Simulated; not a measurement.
# TiGa3: the cost of one run

Method: DFT PBE, scalar-relativistic, plane waves, PAW.

## Step 1: Starting point

It takes space group R-3m (No. 166, trigonal). Conventional cell: a = 4.410 Å, b = 4.410 Å, c = 14.260 Å, α = 90.00°, β = 90.00°, γ = 120.00°. Ti (site symmetry -3m) has 6 Ga at 2.70 Å as nearest neighbours. Ga (site symmetry 2/m) is surrounded by 4 Ga at 2.21 Å.

As a file:

```
CELL_PARAMETERS angstrom
2.20520 1.27317 4.75332
-2.20520 1.27317 4.75332
0.00000 -2.54634 4.75332
ATOMIC_POSITIONS crystal
Ti 0.00000 0.00000 0.00000
Ga 0.00000 0.00000 0.50000
Ga 0.50000 0.00000 0.00000
Ga 0.00000 0.50000 0.00000
```

Recipe of the guess: random cell by space group and Wyckoff sites (R-3m, No. 166). The dimensions are guesses.

## Step 2: The guess as it stands, on a coarse mesh

The input, input.yaml:

```yaml
crystal:
  lattice:
    - [2.20519704, 1.27317111, 4.75332057]
    - [-2.20519704, 1.27317111, 4.75332057]
    - [0.0, -2.54634221, 4.75332057]
  atoms:
    - { symbol: Ti, position: [0.0, 0.0, 0.0] }
    - { symbol: Ga, position: [0.0, 0.0, 0.5] }
    - { symbol: Ga, position: [0.5, 0.0, 0.0] }
    - { symbol: Ga, position: [0.0, 0.5, 0.0] }
basis:
  ecutwfc: 420
kpoints:
  mp_grid: { grid: [6, 6, 6] }
hamiltonian:
  xc: pbe
scf:
  occupations: { method: gaussian, width: 0.1 }
  lower_state_search: "off"
output:
  forces: true
  stress: true
  eigenvalues: true
```

On the command line:

```console
> dft run input.yaml --threads 1 --pin off --max-ram 2560MiB --backend cpu --events-out ev --progress --plain --runs-dir out
```

What time and memory should one allow on 1 thread of Intel Xeon 6975P-C (Granite Rapids), shared host?

About 2.5 s, with a peak of 0.46 GiB.
